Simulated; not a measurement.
# RbB2Ru: a trial structure relaxed, part 2 of 2

Where does this trial cell of RbB2Ru go when cell and atoms are let free?

DFT PBE, scalar-relativistic, plane waves, PAW. The steps go on from the part before.

**4. Spin check on a coarse mesh**

input.yaml

```yaml
crystal:
  lattice:
    - [3.6824634396, 0.0, 0.0]
    - [-1.8412317198, 3.1891068872, 0.0]
    - [0.0, 0.0, 6.3362292519]
  atoms:
    - { symbol: Rb, position: [0.0, 0.0, 0.0] }
    - { symbol: B, position: [0.3333333333, 0.6666666667, 0.5] }
    - { symbol: B, position: [0.6666666667, 0.3333333333, 0.5] }
    - { symbol: Ru, position: [0.0, 0.0, 0.5], spin: 1.0 }
basis:
  ecutwfc: 420
kpoints:
  mp_grid: { grid: [6, 6, 4] }
hamiltonian:
  xc: pbe
scf:
  occupations: { method: gaussian, width: 0.1 }
  lower_state_search: "off"
output:
  forces: true
  stress: true
  eigenvalues: true
  populations: true
magnetization:
  spin_polarized: true
```

Command:

```sh
$ dft run input.yaml --threads 1 --pin off --max-ram 2560MiB --backend cpu --events-out ev --progress --plain --runs-dir out
```

The log of the run (excerpt; [...] marks lines left out):

```text
[...]
SCF converged after 17 iterations
Magnetization: 0.0000 μB (15.5000 up, 15.5000 down)
Absolute magnetization: 0.0000 μB (∫|ρ↑−ρ↓|, with the PAW one-centre terms)
Spin contamination: 0.0000 ħ² per cell (⟨S²⟩ above its minimum at these occupations)
Per-site moments (μB) at R_I (Å): [(-1.584839496815905e-8, 1.3068472832043752), (2.6395049102411155e-7, 0.8770043939801405), (2.639504910772681e-7, 0.8770043939801405), (6.642617038146549e-7, 0.8770043939801405)]
Free energy (F): -9455.648347 eV
[...]
E sigma→0 (E₀):  -9455.642639 eV
Entropy (-TS):   -0.011416 eV (-2.854 meV/atom)
Fermi energy:    9.422397 eV
[...]
--- Forces (eV/Å), atoms counted from 1 ---
  atom   1  Rb     0.00000000     0.00000000     0.00000000
  atom   2  B      0.00000000     0.00000000     0.00000000
  atom   3  B     -0.00000000    -0.00000000    -0.00000000
  atom   4  Ru     0.00000000     0.00000000     0.00000000
[...]
--- Stress (GPa, compression-positive) ---
        0.196595       0.000000      -0.000000
       -0.000000       0.196595      -0.000000
       -0.000000      -0.000000       0.194091
  P = ⅓ Tr σ = 0.1958 GPa (1.958 kbar)
--- Band table (eV; the first three rows and the last of 42) ---
  k-point 0 ↑: bands = ["-62.5000", "-32.7386", "-32.7386", "-32.3051", "-19.2906", "-3.2838", "-2.9552", "-2.9552", "-1.3637", "3.5316", "3.5316", "6.4889", "7.3424", "8.5308", "8.5308", "9.7854", "10.9489", "13.8503", "13.8503", "14.3632"]
[...]
--- Löwdin populations: 4 sites ---
  site symbol       q [e]    m [muB]
     0     Rb      8.2550    -0.0000
     1      B      3.3293     0.0000
     2      B      3.3293     0.0000
     3     Ru     15.9577     0.0000
  spilling = 0.004153 (of n_electrons = 31.000000)
```

Run time: 5.8 s. Hardware: 1 thread of Arm Neoverse V2, shared host; peak memory 0.35 GiB.

By site:

```tsv
atom	Löwdin electrons
Rb1	8.26
B2	3.33
B3	3.33
Ru4	15.96
```

The same cell is solved with trial moments on Ru. The largest site moment that stays is 0.00 μB and the cell's total 0.00 μB. The workflow keeps spin only above 0.25 μB on a site, so the next run goes without spin.

**5. Full relaxation**

The end of the coarse run is made exact in the group found at a tolerance of 0.06 Å and reduced to its primitive cell.

input.yaml

```yaml
crystal:
  lattice:
    - [3.6824634396, 0.0, 0.0]
    - [-1.8412317198, 3.1891068872, 0.0]
    - [0.0, 0.0, 6.3362292519]
  atoms:
    - { symbol: Rb, position: [0.0, 0.0, 0.0] }
    - { symbol: B, position: [0.3333333333, 0.6666666667, 0.5] }
    - { symbol: B, position: [0.6666666667, 0.3333333333, 0.5] }
    - { symbol: Ru, position: [0.0, 0.0, 0.5] }
basis:
  ecutwfc: 420
kpoints:
  mp_grid: { grid: [12, 12, 8] }
hamiltonian:
  xc: pbe
scf:
  occupations: { method: gaussian, width: 0.1 }
output:
  forces: true
  stress: true
  eigenvalues: true
relax:
  adjacent_minimum: "off"
  f_tol: 0.01
  max_steps: 80
  cell: { stress_tol: 0.05 }
```

Command:

```sh
$ dft run input.yaml --threads 1 --pin off --max-ram 2560MiB --backend cpu --events-out ev --progress --plain --runs-dir out
```

The log of the run (excerpt; [...] marks lines left out):

```text
Warning: RAYON_NUM_THREADS=1 ignored (pool sized by the plan → 1); use --threads N
[...]
[... 5 set-up lines as earlier in the session ...]
[...]
Crystal: 4 atoms, lattice volume = 74.411 Å³
Basis set: ecut = 420 eV, 1473 PW (Γ), exchange–correlation on 50×50×90 points (8 copies of the dense FFT grid, shifted against one another)
Bands: 20, of which v1, the nominal top of the filled ones, is band 16 counted from 1 (15 counted from 0)
[... 2 set-up lines as earlier in the session ...]
k-points: 95 of 1152
[...]
  k-point 0: bands = ["-62.5619", "-32.8097", "-32.8097", "-32.3471", "-19.4017", "-3.3789", "-3.0674", "-3.0674", "-1.4424", "3.4479", "3.4479", "6.3969", "7.2785", "8.4842", "8.4842", "9.6839", "10.8839", "13.7838", "13.7838", "14.2547"]
[...]
--- Relaxed structure (2 steps of the walk, 2 accepted, 1 SCFs on fresh bases) ---
  F+E_penalty+E_count = -9455.68594916 eV   max|allowed force component| = 5.089e-16 eV/Å   (the final SCF, on the basis selected at the relaxed cell)
  cell:  # Å, volume = 74.9290 Å³
    - [3.6808538101950634, -9.344151292134085e-34, -5.043603992777733e-19]
    - [-1.8404269050975317, 3.187712907245669, 2.5218019963888697e-19]
    - [-8.678275203056556e-19, 6.769688506222788e-34, 6.385899032458877]
  atoms:
    - { symbol: Rb, position: [-1.1285581185579497e-35, 2.2646582717056622e-35, 2.897817305224548e-70] }
    - { symbol: B, position: [0.3333333333333333, 0.6666666666666667, 0.5] }
    - { symbol: B, position: [0.6666666666666667, 0.33333333333333326, 0.5] }
    - { symbol: Ru, position: [2.407412430484045e-35, -7.548860905685538e-36, 0.5] }
```

Run time: 22 s. Hardware: 1 thread of Arm Neoverse V2, shared host; peak memory 0.42 GiB.

Relaxation path:

| step | E - E(step 1) (eV/cell) | largest force component (eV/Å) | pressure (GPa) | volume (Å³) |
| --- | --- | --- | --- | --- |
| 1 | 0.0000 | 0.0000 | 0.13 | 74.41 |
| 2 | -0.0012 | 0.0000 | -0.02 | 74.93 |
| 3 | -0.0015 | 0.0000 | -0.02 | 74.93 |

Step 1 is the start. Step 3 repeats the geometry before it on a plane-wave basis chosen anew for that cell, so its energy need not be comparable with the rows above.

|  | before | after | change |
| --- | --- | --- | --- |
| a (Å) | 3.682 | 3.681 | 0.0 % |
| b (Å) | 3.682 | 3.681 | 0.0 % |
| c (Å) | 6.336 | 6.386 | +0.8 % |
| volume (Å³/atom) | 18.60 | 18.73 | +0.7 % |
| shortest distance (Å) | 2.126 | 2.125 | 0.0 % |
| space group (0.01 Å) | P6/mmm | P6/mmm | same |

The run keeps the 24 symmetry operations of the start, so it could not have lowered the symmetry.

**6. Summary of results**

What follows sums up all 2 parts. Changes of volume or cell count from the first structure of part 1.

| quantity | value |
| --- | --- |
| symmetry at the end (tolerance 0.05 Å) | space group P6/mmm (No. 191) |
| conventional cell | a = 3.681 Å, b = 3.681 Å, c = 6.386 Å, α = 90.00°, β = 90.00°, γ = 120.00° |
| volume | 18.73 Å³/atom |
| energy over the elements | +0.55 eV/atom |
| gap on the mesh | none (metal) |

In words: The space group P6/mmm (No. 191) is kept, and the volume per atom grows by 3.6 % from the first guess. With a positive formation energy it can't be a ground state. No finished test with a distortion of lower symmetry is shown, so the end may be a saddle point. Other magnetic orders were not searched.
